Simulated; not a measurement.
# MgCd3O: one candidate of a structure search, part 3 of 4

Aim: relax a trial structure of MgCd3O and see where it ends.

DFT PBE, scalar-relativistic, plane waves, PAW.

### Step 6. Relaxation on the finer mesh

The end of the coarse run is made exact in the group found at a tolerance of 0.06 Å and reduced to its primitive cell.

Input file input.yaml:

```yaml
crystal:
  lattice:
    - [7.5120763535, 0.0, 0.0]
    - [-3.7560381767, 6.5056489573, 0.0]
    - [0.0, 0.0, 4.6608952516]
  atoms:
    - { symbol: Mg, position: [0.0, 0.0, 0.5] }
    - { symbol: Mg, position: [0.0, 0.0, 0.0] }
    - { symbol: Cd, position: [0.7939055, 0.587811, 0.75] }
    - { symbol: Cd, position: [0.2060945, 0.7939055, 0.25] }
    - { symbol: Cd, position: [0.587811, 0.7939055, 0.25] }
    - { symbol: Cd, position: [0.412189, 0.2060945, 0.75] }
    - { symbol: Cd, position: [0.2060945, 0.412189, 0.25] }
    - { symbol: Cd, position: [0.7939055, 0.2060945, 0.75] }
    - { symbol: O, position: [0.6666666667, 0.3333333333, 0.25] }
    - { symbol: O, position: [0.3333333333, 0.6666666667, 0.75] }
basis:
  ecutwfc: 420
kpoints:
  mp_grid: { grid: [6, 6, 8] }
hamiltonian:
  xc: pbe
scf:
  occupations: { method: gaussian, width: 0.1 }
output:
  forces: true
  stress: true
  eigenvalues: true
  write_density: true
  write_potential: true
  elf: true
  volumetric_format: npy
relax:
  adjacent_minimum: "off"
  f_tol: 0.01
  max_steps: 80
  cell: { stress_tol: 0.05 }
```

Started as:

```bash
> dft run input.yaml --threads 1 --pin off --max-ram 2560MiB --backend cpu --events-out ev --progress --plain --runs-dir out
```

The program printed:

```text
Warning: RAYON_NUM_THREADS=1 ignored (pool sized by the plan → 1); use --threads N
[... 10 set-up lines as earlier in the session ...]
Crystal: 10 atoms, lattice volume = 227.782 Å³
Basis set: ecut = 420 eV, 4443 PW (Γ), exchange–correlation on 108×108×64 points (8 copies of the dense FFT grid, shifted against one another)
Bands: 92, of which v1, the nominal top of the filled ones, is band 76 counted from 1 (75 counted from 0)
[... 1 set-up line as earlier in the session ...]
Space group: P63/mmc (ITA 194), of the structure as read, at distance tolerance 6.1e-5 Å
k-points: 35 of 288
[... 10 set-up lines as earlier in the session ...]
SCF iter   1: F=—  HF=-54501.637950 eV  |F-HF|=—  |Δ(HF+E_count)|=         —  Δρ=8.00e-3  dr2=4.52e-1  ethr=1.77e-3  ⟨swp⟩=6.1  Hψ=11338  notcnv=0  defer=62
preconditioner: auto → LDOS  [metal: Δε(μ)=0.009 eV  Ē_g=11.108 eV  σ=0.100 eV  W_gap=0.05  n_scr=56 (ndim 8)  ℏωp=23.1 eV  f_vac=0.023  D(μ)=2.15/eV (n_scr^D=6)  β→1.0]
SCF iter   2: F=—  HF=-54501.620311 eV  |F-HF|=—  |Δ(HF+E_count)|=   1.76e-2  Δρ=8.89e-3  dr2=3.23e-1  ethr=2.97e-4  ⟨swp⟩=3.0  Hψ=5451  notcnv=0  defer=306
SCF iter   3: F=—  HF=-54501.581052 eV  |F-HF|=—  |Δ(HF+E_count)|=   3.93e-2  Δρ=5.55e-4  dr2=3.36e-4  ethr=2.12e-4  ⟨swp⟩=2.0  Hψ=3400  notcnv=0  defer=306
SCF iter   4: F=—  HF=-54501.581513 eV  |F-HF|=—  |Δ(HF+E_count)|=   4.60e-4  Δρ=2.04e-4  dr2=1.48e-4  ethr=2.21e-7  ⟨swp⟩=2.1  Hψ=5950  notcnv=0  defer=281
SCF iter   5: F=—  HF=-54501.581499 eV  |F-HF|=—  |Δ(HF+E_count)|=   1.36e-5  Δρ=9.34e-5  dr2=1.82e-5  ethr=9.76e-8  ⟨swp⟩=2.1  Hψ=4460  notcnv=0  defer=281
SCF iter   6: F=—  HF=-54501.581502 eV  |F-HF|=—  |Δ(HF+E_count)|=   2.39e-6  Δρ=2.10e-5  dr2=8.62e-7  ethr=1.20e-8  ⟨swp⟩=2.0  Hψ=4395  notcnv=0  defer=281
SCF iter   7: F=-54501.581502 eV  HF=-54501.581502 eV  |F-HF|=2.18e-8  |Δ(HF+E_count)|=   4.36e-7  Δρ=6.81e-6  dr2=8.90e-8  ethr=6.58e-11  ⟨swp⟩=13.8  Hψ=22242  notcnv=0
SCF 1 converged in 7 iterations: F = -54501.581502 eV  dr2 = 8.90e-8
relax step   1: F+E_penalty+E_count = -54501.58150197 eV  Δ(F+E_penalty+E_count) = +0.000e0 eV  max|allowed force component| = 4.446e-2 eV/Å  Δτ_max = 0.0000 Å  P = -0.118 GPa  Ω = 227.782 Å³  (7 SCF iters, dr2 threshold 1.00e-7 eV, accepted)
Crystal: 10 atoms, lattice volume = 226.490 Å³
Basis set: ecut = 420 eV, 4431 PW (Γ), exchange–correlation on 108×108×64 points (8 copies of the dense FFT grid, shifted against one another)
Initial density: handed on by an earlier stage of this run
Initial wavefunctions: those handed on with the density
iter 1 solved again at ethr=7.16e-6 eV; its pass at ethr=3.10e-3 eV (dr2=1.09e-2 eV) is discarded
SCF iter   1: F=—  HF=-54501.585650 eV  |F-HF|=—  |Δ(HF+E_count)|=         —  Δρ=1.42e-3  dr2=1.16e-2  ethr=7.16e-6  ⟨swp⟩=2.0  Hψ=12092  notcnv=0
preconditioner: auto → LDOS  [metal: Δε(μ)=0.053 eV  Ē_g=11.162 eV  σ=0.100 eV  W_gap=0.29  n_scr=56 (ndim 8)  ℏωp=23.1 eV  f_vac=0.025  D(μ)=2.15/eV (n_scr^D=6)  β→1.0]
SCF iter   2: F=—  HF=-54501.585576 eV  |F-HF|=—  |Δ(HF+E_count)|=   7.43e-5  Δρ=1.56e-3  dr2=1.03e-2  ethr=7.16e-6  ⟨swp⟩=2.0  Hψ=4715  notcnv=0
SCF iter   3: F=—  HF=-54501.584294 eV  |F-HF|=—  |Δ(HF+E_count)|=   1.28e-3  Δρ=2.61e-4  dr2=2.75e-4  ethr=6.76e-6  ⟨swp⟩=1.1  Hψ=3222  notcnv=0
SCF iter   4: F=—  HF=-54501.584265 eV  |F-HF|=—  |Δ(HF+E_count)|=   2.97e-5  Δρ=4.38e-5  dr2=5.82e-6  ethr=1.81e-7  ⟨swp⟩=2.0  Hψ=4669  notcnv=0
SCF iter   5: F=—  HF=-54501.584287 eV  |F-HF|=—  |Δ(HF+E_count)|=   2.20e-5  Δρ=1.88e-5  dr2=5.63e-7  ethr=3.83e-9  ⟨swp⟩=2.0  Hψ=5555  notcnv=0
SCF iter   6: F=-54501.584287 eV  HF=-54501.584287 eV  |F-HF|=1.34e-8  |Δ(HF+E_count)|=   1.23e-7  Δρ=4.91e-6  dr2=2.54e-8  ethr=8.13e-11  ⟨swp⟩=9.7  Hψ=20945  notcnv=0
SCF 2 converged in 6 iterations: F = -54501.584287 eV  dr2 = 2.54e-8
relax step   2: F+E_penalty+E_count = -54501.58428656 eV  Δ(F+E_penalty+E_count) = -2.785e-3 eV  max|allowed force component| = 2.425e-2 eV/Å  Δτ_max = 0.0085 Å  P = +0.062 GPa  Ω = 226.490 Å³  energy of the carried Pulay correction = +1.177e-3 eV  (6 SCF iters, dr2 threshold 1.24e-7 eV, accepted)
Crystal: 10 atoms, lattice volume = 226.823 Å³
iter 1 solved again at ethr=6.03e-7 eV; its pass at ethr=3.10e-3 eV (dr2=9.16e-4 eV) is discarded
SCF iter   1: F=—  HF=-54501.584497 eV  |F-HF|=—  |Δ(HF+E_count)|=         —  Δρ=3.56e-4  dr2=9.63e-4  ethr=6.03e-7  ⟨swp⟩=2.0  Hψ=11689  notcnv=0
preconditioner: auto → LDOS  [metal: Δε(μ)=0.051 eV  Ē_g=11.170 eV  σ=0.100 eV  W_gap=0.28  n_scr=56 (ndim 8)  ℏωp=23.1 eV  f_vac=0.025  D(μ)=2.09/eV (n_scr^D=6)  β→1.0]
SCF iter   2: F=—  HF=-54501.584571 eV  |F-HF|=—  |Δ(HF+E_count)|=   7.43e-5  Δρ=4.23e-4  dr2=9.84e-4  ethr=6.03e-7  ⟨swp⟩=2.0  Hψ=4689  notcnv=0
SCF iter   3: F=—  HF=-54501.584421 eV  |F-HF|=—  |Δ(HF+E_count)|=   1.50e-4  Δρ=8.38e-5  dr2=3.62e-5  ethr=6.03e-7  ⟨swp⟩=1.4  Hψ=3601  notcnv=0
SCF iter   4: F=—  HF=-54501.584376 eV  |F-HF|=—  |Δ(HF+E_count)|=   4.44e-5  Δρ=1.15e-5  dr2=2.76e-7  ethr=2.38e-8  ⟨swp⟩=2.2  Hψ=4611  notcnv=0
SCF iter   5: F=-54501.584376 eV  HF=-54501.584376 eV  |F-HF|=2.14e-8  |Δ(HF+E_count)|=   6.33e-8  Δρ=4.29e-6  dr2=2.92e-8  ethr=4.87e-11  ⟨swp⟩=9.4  Hψ=19936  notcnv=0
SCF 3 converged in 5 iterations: F = -54501.584376 eV  dr2 = 2.92e-8
relax step   3: F+E_penalty+E_count = -54501.58437632 eV  Δ(F+E_penalty+E_count) = -8.976e-5 eV  max|allowed force component| = 1.277e-3 eV/Å  Δτ_max = 0.0021 Å  P = +0.020 GPa  Ω = 226.823 Å³  energy of the carried Pulay correction = +8.733e-4 eV  (5 SCF iters, dr2 threshold 7.40e-8 eV, accepted)
Crystal: 10 atoms, lattice volume = 226.960 Å³
iter 1 solved again at ethr=6.59e-8 eV; its pass at ethr=3.10e-3 eV (dr2=1.00e-4 eV) is discarded
SCF iter   1: F=—  HF=-54501.584303 eV  |F-HF|=—  |Δ(HF+E_count)|=         —  Δρ=1.00e-4  dr2=8.97e-5  ethr=6.59e-8  ⟨swp⟩=2.6  Hψ=11796  notcnv=0
preconditioner: auto → LDOS  [metal: Δε(μ)=0.054 eV  Ē_g=11.167 eV  σ=0.100 eV  W_gap=0.29  n_scr=56 (ndim 8)  ℏωp=23.1 eV  f_vac=0.026  D(μ)=2.12/eV (n_scr^D=6)  β→1.0]
SCF iter   2: F=—  HF=-54501.584335 eV  |F-HF|=—  |Δ(HF+E_count)|=   3.22e-5  Δρ=1.23e-4  dr2=8.90e-5  ethr=5.90e-8  ⟨swp⟩=2.0  Hψ=4685  notcnv=0
SCF iter   3: F=—  HF=-54501.584282 eV  |F-HF|=—  |Δ(HF+E_count)|=   5.30e-5  Δρ=1.23e-5  dr2=6.48e-7  ethr=5.85e-8  ⟨swp⟩=2.0  Hψ=4456  notcnv=0
SCF iter   4: F=—  HF=-54501.584299 eV  |F-HF|=—  |Δ(HF+E_count)|=   1.66e-5  Δρ=2.09e-6  dr2=6.67e-9  ethr=6.37e-12  ⟨swp⟩=7.2  Hψ=21448  notcnv=0
SCF iter   5: F=-54501.584299 eV  HF=-54501.584299 eV  |F-HF|=1.61e-9  |Δ(HF+E_count)|=   5.42e-9  Δρ=8.63e-7  dr2=1.95e-9  ethr=4.39e-12  ⟨swp⟩=5.0  Hψ=16289  notcnv=0
SCF 4 converged in 5 iterations: F = -54501.584299 eV  dr2 = 1.95e-9
relax step   4: F+E_penalty+E_count = -54501.58429855 eV  Δ(F+E_penalty+E_count) = +7.777e-5 eV  max|allowed force component| = 5.792e-4 eV/Å  Δτ_max = 0.0001 Å  P = +0.000 GPa  Ω = 226.960 Å³  energy of the carried Pulay correction = +7.485e-4 eV  (5 SCF iters, dr2 threshold 9.68e-9 eV, accepted)
Initial wavefunctions: pseudopotential atomic-orbital guess (no wavefunctions were taken with the density)
iter 1 solved again at ethr=4.67e-7 eV; its pass at ethr=3.10e-3 eV (dr2=7.10e-4 eV) is discarded
SCF iter   1: F=—  HF=-54501.583474 eV  |F-HF|=—  |Δ(HF+E_count)|=         —  Δρ=2.88e-5  dr2=2.28e-7  ethr=4.67e-7  ⟨swp⟩=3.0  Hψ=19663  notcnv=0
eigensolver tolerance schedule: the retry pair's looser diagonalisation over-reported the residual by 3108.97 of it (diagonalisation noise at 0.88 of the residual, at the tolerance the schedule requests for it); recorded, not acted on — ethr = c·dr2/N_el stays at c = 1.0e-1
preconditioner: auto → LDOS  [metal: Δε(μ)=0.054 eV  Ē_g=11.166 eV  σ=0.100 eV  W_gap=0.29  n_scr=56 (ndim 8)  ℏωp=23.1 eV  f_vac=0.025  D(μ)=2.13/eV (n_scr^D=6)  β→1.0]
SCF iter   2: F=—  HF=-54501.583495 eV  |F-HF|=—  |Δ(HF+E_count)|=   2.19e-5  Δρ=1.22e-5  dr2=3.24e-7  ethr=1.50e-10  ⟨swp⟩=3.0  Hψ=5942  notcnv=0
SCF iter   3: F=—  HF=-54501.583495 eV  |F-HF|=—  |Δ(HF+E_count)|=   3.57e-8  Δρ=4.44e-6  dr2=5.50e-8  ethr=1.50e-10  ⟨swp⟩=2.0  Hψ=4759  notcnv=0
SCF iter   4: F=—  HF=-54501.583495 eV  |F-HF|=—  |Δ(HF+E_count)|=   8.13e-9  Δρ=7.21e-7  dr2=1.29e-9  ethr=3.62e-11  ⟨swp⟩=2.5  Hψ=4471  notcnv=0
SCF iter   5: F=—  HF=-54501.583495 eV  |F-HF|=—  |Δ(HF+E_count)|=  1.46e-11  Δρ=2.37e-7  dr2=1.03e-10  ethr=1.00e-12  ⟨swp⟩=2.0  Hψ=3796  notcnv=0
SCF iter   6: F=-54501.583495 eV  HF=-54501.583495 eV  |F-HF|=7.28e-12  |Δ(HF+E_count)|=  2.91e-11  Δρ=4.08e-8  dr2=2.89e-12  ethr=1.00e-12  ⟨swp⟩=6.0  Hψ=13700  notcnv=0
SCF 5 converged in 6 iterations: F = -54501.583495 eV  dr2 = 2.89e-12
relax step   5: F+E_penalty+E_count = -54501.58349540 eV  Δ(F+E_penalty+E_count) = +8.031e-4 eV  max|allowed force component| = 5.993e-4 eV/Å  Δτ_max = 0.0000 Å  P = -0.004 GPa  Ω = 226.960 Å³  stress off target by 4.86e-3 GPa  SCF on the basis re-selected at this cell (its energy is not comparable with the rows above)  (6 SCF iters)
basis re-selected at this cell: Δ(F+E_penalty+E_count) = +8.031e-4 eV, ΔP = -0.004 GPa vs the last step (what re-selecting the basis moved, of the pressure what is left beyond the Pulay correction that the steps carried, after the strain that the cell walked since its last selection, with what the two solves' SCF thresholds leave and, on support functions, any second-order correction that the steps lacked; it is no measure of the basis error at this ecutwfc). This SCF's stress stands 4.86e-3 GPa from its target on what of the cell is left free (relax.cell.stress_tol is 5.00e-2 GPa) and its largest allowed force component is 5.99e-4 eV/Å (relax.f_tol is 1.00e-2 eV/Å): within both
SCF converged after 6 iterations
Free energy (F): -54501.583495 eV
Harris-Foulkes:  -54501.583495 eV  (|F-HF|=7.28e-12)
Internal energy: -54501.572861 eV  (E = F + TS)
E sigma→0 (E₀):  -54501.578178 eV
Entropy (-TS):   -0.010635 eV (-1.063 meV/atom)
Fermi energy:    8.684530 eV
--- Per-component energies (eV) ---
  E_band       = -3642.570424
  E_kinetic    = 3516.716755
  E_local      = -24957.902514  (includes V_loc(G=0)·N_el)
  E_nonlocal   = 482.163685
  E_hartree    = 11129.880383
  E_xc         = -1261.138330
  E_vxc        = -1585.931583  (∫ρ·V_xc dr)
  E_paw        = -25392.290966  (= ΣΔE_a)
  E_vpaw       = -3357.382053  (= ΣTr[D̂ρ^β])
  E_aug_tail   = 0.004570  (compensation charges beyond the density's cutoff)
  E_ewald      = -18019.006443
  E_smearing   = -0.010635  (= −TS)
  E_closure    = 0.000000  (closes the sum)
  Σ components = -54501.583495   (vs F -54501.583495, Δ=0.00e0)
--- Forces (eV/Å), atoms counted from 1 ---
  atom   1  Mg     0.00000000     0.00000000    -0.00000000
  atom   2  Mg     0.00000000     0.00000000     0.00000000
  atom   3  Cd     0.00000000     0.00059935    -0.00000000
  atom   4  Cd    -0.00051905     0.00029967     0.00000000
  atom   5  Cd     0.00051905     0.00029967     0.00000000
  atom   6  Cd    -0.00051905    -0.00029967    -0.00000000
  atom   7  Cd    -0.00000000    -0.00059935     0.00000000
  atom   8  Cd     0.00051905    -0.00029967    -0.00000000
  atom   9  O     -0.00000000     0.00000000    -0.00000000
  atom  10  O      0.00000000    -0.00000000     0.00000000
  max |Σ_I F_I| component: 1.75e-17 eV/Å
--- Stress (GPa, compression-positive) ---
       -0.004864      -0.000000       0.000000
       -0.000000      -0.004864      -0.000000
        0.000000      -0.000000      -0.001832
  P = ⅓ Tr σ = -0.0039 GPa (-0.039 kbar)
--- Band table (eV; the first three rows and the last of 35) ---
  k-point 0: bands = ["-93.8442", "-93.8440", "-93.8413", "-93.8413", "-93.8413", "-93.8413", "-67.3027", "-67.2496", "-54.9435", "-54.9424", "-54.9345", "-54.9345", "-54.9342", "-54.9342", "-54.9182", "-54.9158", "-54.9057", "-54.9057", "-54.9052", "-54.9052", "-54.8476", "-54.8452", "-54.8436", "-54.8436", "-54.8424", "-54.8424", "-34.3139", "-34.0046", "-34.0046", "-33.9606", "-33.9606", "-33.9450", "-7.2197", "-7.1979", "-0.5458", "-0.3785", "-0.2258", "-0.2258", "-0.1574", "-0.1447", "-0.1447", "0.0842", "0.1635", "0.1635", "0.1823", "0.1973", "0.1973", "0.2982", "0.3082", "0.3792", "0.3792", "0.4027", "0.4027", "0.5032", "0.5032", "0.5091", "0.5091", "0.5464", "0.5464", "0.5953", "0.5953", "0.6209", "0.6676", "0.7752", "2.3214", "5.3280", "5.3280", "5.7349", "5.7349", "5.9124", "6.4638", "6.5293", "6.9628", "7.6976", "7.6976", "8.9485", "8.9485", "9.1468", "10.6830", "12.4576", "12.4576", "12.6100", "12.6100", "12.6345", "12.6345", "13.6263", "13.8837", "14.5994", "14.5994", "15.2087", "15.2087", "15.6495"]
  k-point 1: bands = ["-93.8442", "-93.8440", "-93.8413", "-93.8413", "-93.8413", "-93.8413", "-67.3007", "-67.2516", "-54.9435", "-54.9424", "-54.9345", "-54.9345", "-54.9342", "-54.9342", "-54.9182", "-54.9159", "-54.9056", "-54.9056", "-54.9053", "-54.9053", "-54.8475", "-54.8453", "-54.8435", "-54.8435", "-54.8424", "-54.8424", "-34.3001", "-34.0030", "-34.0030", "-33.9623", "-33.9623", "-33.9592", "-7.2161", "-7.1961", "-0.5458", "-0.3855", "-0.2231", "-0.2231", "-0.1482", "-0.1482", "-0.1344", "0.0864", "0.1639", "0.1639", "0.1845", "0.1957", "0.1957", "0.3046", "0.3063", "0.3833", "0.3833", "0.4001", "0.4001", "0.4940", "0.4940", "0.5226", "0.5226", "0.5524", "0.5524", "0.5872", "0.5872", "0.5901", "0.6885", "0.7739", "2.4306", "5.4250", "5.4250", "5.5382", "5.6355", "5.8349", "5.8349", "7.3470", "7.5345", "7.6959", "7.6959", "8.3991", "8.8284", "8.8284", "11.2864", "11.2864", "11.3415", "12.0195", "12.0195", "13.6714", "13.8008", "13.8008", "14.0169", "14.8248", "14.8248", "15.3450", "15.5360", "15.5360"]
  k-point 2: bands = ["-93.8442", "-93.8440", "-93.8413", "-93.8413", "-93.8413", "-93.8413", "-67.2949", "-67.2574", "-54.9433", "-54.9425", "-54.9345", "-54.9345", "-54.9343", "-54.9343", "-54.9179", "-54.9162", "-54.9056", "-54.9056", "-54.9053", "-54.9053", "-54.8473", "-54.8456", "-54.8434", "-54.8434", "-54.8426", "-54.8426", "-34.2606", "-33.9997", "-33.9982", "-33.9982", "-33.9671", "-33.9671", "-7.2072", "-7.1922", "-0.5401", "-0.4069", "-0.2154", "-0.2154", "-0.1581", "-0.1581", "-0.0719", "0.0935", "0.1653", "0.1653", "0.1913", "0.1913", "0.1913", "0.2900", "0.3300", "0.3925", "0.3925", "0.3937", "0.3937", "0.4834", "0.4834", "0.5364", "0.5470", "0.5470", "0.5622", "0.5622", "0.5705", "0.5705", "0.7150", "0.7698", "2.7270", "4.7212", "5.2907", "5.7145", "5.7145", "6.1213", "6.1213", "7.2765", "7.6550", "7.6550", "8.0367", "8.3957", "8.3957", "8.5538", "10.4289", "10.4289", "11.0517", "11.0517", "11.9060", "13.6289", "14.4118", "14.6038", "14.6038", "15.0470", "15.0470", "15.3961", "16.0184", "16.4547"]
  k-point 34: bands = ["-93.8441", "-93.8441", "-93.8413", "-93.8413", "-93.8413", "-93.8413", "-67.2761", "-67.2761", "-54.9429", "-54.9429", "-54.9344", "-54.9344", "-54.9343", "-54.9343", "-54.9171", "-54.9171", "-54.9055", "-54.9055", "-54.9055", "-54.9055", "-54.8464", "-54.8464", "-54.8430", "-54.8430", "-54.8430", "-54.8430", "-34.1309", "-34.1309", "-33.9827", "-33.9827", "-33.9827", "-33.9827", "-7.1901", "-7.1901", "-0.4026", "-0.4026", "-0.1782", "-0.1782", "-0.1544", "-0.1544", "0.1268", "0.1268", "0.1536", "0.1536", "0.1940", "0.1940", "0.2600", "0.2600", "0.3295", "0.3295", "0.3655", "0.3655", "0.4238", "0.4238", "0.4475", "0.4475", "0.4640", "0.4640", "0.5548", "0.5548", "0.5898", "0.5898", "0.7038", "0.7038", "3.9761", "3.9761", "4.4733", "4.4733", "6.4459", "6.4459", "6.9200", "6.9200", "7.3520", "7.3520", "8.1721", "8.1721", "10.1351", "10.1351", "10.1388", "10.1388", "10.4314", "10.4314", "12.5867", "12.5867", "12.7535", "12.7535", "13.0265", "13.0265", "15.2688", "15.2688", "15.9777", "15.9777"]
--- Relaxed structure (4 steps of the walk, 4 accepted, 1 SCFs on fresh bases) ---
  F+E_penalty+E_count = -54501.58349540 eV   max|allowed force component| = 5.993e-4 eV/Å   (the final SCF, on the basis selected at the relaxed cell)
  cell:  # Å, volume = 226.9597 Å³
    - [7.4862319296491675, -2.8768178278962903e-11, 8.499139960770021e-32]
    - [-3.7431159647996695, 6.483267029712761, -1.9296237711416164e-20]
    - [-3.735841434154139e-34, -1.3824561287121262e-20, 4.676183395444842]
  atoms:
    - { symbol: Mg, position: [6.364440742287448e-22, 1.3540759283580318e-20, 0.5] }
    - { symbol: Mg, position: [6.364440742287601e-22, 1.3540759283580278e-20, 1.674631603613185e-36] }
    - { symbol: Cd, position: [0.7944063005329924, 0.5888126010659847, 0.7500000000000001] }
    - { symbol: Cd, position: [0.20559369946700776, 0.7944063005329925, 0.25] }
    - { symbol: Cd, position: [0.5888126010659845, 0.7944063005329925, 0.25] }
    - { symbol: Cd, position: [0.41118739893401546, 0.20559369946700773, 0.7500000000000001] }
    - { symbol: Cd, position: [0.2055936994670077, 0.4111873989340154, 0.25] }
    - { symbol: Cd, position: [0.7944063005329924, 0.20559369946700773, 0.7500000000000001] }
    - { symbol: O, position: [0.6666666666666667, 0.3333333333333333, 0.25] }
    - { symbol: O, position: [0.3333333333333333, 0.6666666666666667, 0.7500000000000001] }
```

It took 7 min on 1 thread of Intel Xeon at 2.50GHz (Skylake/Cascade Lake), shared host; peak memory 0.84 GiB.

The steps of the relaxation:

| step | E - E(step 1) (eV/cell) | largest force component (eV/Å) | pressure (GPa) | volume (Å³) |
| --- | --- | --- | --- | --- |
| 1 | 0.0000 | 0.0445 | -0.12 | 227.78 |
| 2 | -0.0028 | 0.0242 | 0.06 | 226.49 |
| 3 | -0.0029 | 0.0013 | 0.02 | 226.82 |
| 4 | -0.0028 | 0.0006 | 0.00 | 226.96 |
| 5 | -0.0020 | 0.0006 | 0.00 | 226.96 |

Step 1 is the start. Step 5 repeats the geometry before it on a plane-wave basis chosen anew for that cell, so its energy need not be comparable with the rows above.

|  | before | after | change |
| --- | --- | --- | --- |
| a (Å) | 7.512 | 7.486 | -0.3 % |
| b (Å) | 7.512 | 7.486 | -0.3 % |
| c (Å) | 4.661 | 4.676 | +0.3 % |
| volume (Å³/atom) | 22.78 | 22.70 | -0.4 % |
| shortest distance (Å) | 2.330 | 2.338 | +0.3 % |
| space group (0.01 Å) | P6_3/mmc | P6_3/mmc | same |

Forces and stress were held to the start's 24 operations: a distortion of lower symmetry was not tested.

Density in a lattice plane of the grid's cell (edges 7.49 and 7.49 Å, at 0.250 of the third edge), which holds Cd and O.

Ten even steps from '0' (0.03 e/Å³) to '9' (25.16 e/Å³):
```
000000000000000000000000
000000110000000110000000
000025520000014530000000
000269620000159720000000
000366200000266300000000
000121000000121000000000
000000000000000000000000
000000000000000000000000
000000000000000000000000
000001210000000000000000
000037620000000000000000
000279510000000011000000
000254100000000122000000
000110000000000221000000
000000000000000000000000
000000000000000000000000
000000000000000000000000
000000000000000000000000
000000000000000000000000
000000000000000000000000
```
Columns run along the first of these edges and rows up along the second, over one cell in 24 and 20 even steps from the bottom left corner. Atoms in the plane (fractional): Cd at (0.21, 0.79), Cd at (0.59, 0.79), Cd at (0.21, 0.41), O at (0.67, 0.33).

ELF in the same plane.

Ten even steps from '0' (0.04) to '9' (0.90):
```
367632222111111222246753
675323443211123443236755
652357753111246763246655
422589852112479853244334
223587531113578632222122
123454212213454321110011
112221122212222110000001
111111111111111000000000
011112222111100000110000
011234543211000135553100
012468853110002688875200
113589742100037888985100
123576421100269846984000
123443211001489768851001
222222210001589998510001
444444210001478764100013
677654200000244310000124
666653210000000000001245
334554211000000001123555
235654211100000111245653
```
Columns run along the first of these edges and rows up along the second, over one cell in 24 and 20 even steps from the bottom left corner. Atoms in the plane (fractional): Cd at (0.21, 0.79), Cd at (0.59, 0.79), Cd at (0.21, 0.41), O at (0.67, 0.33).

Both are smooth fields of the valence electrons: close to the nuclei they are not physical.

The highest ELF values outside the cores: 0.84 in the shell around O, 0.6 Å from O; 0.68 between the atoms, 1.5 Å from Mg.

(Continued in part 4 of 4.)
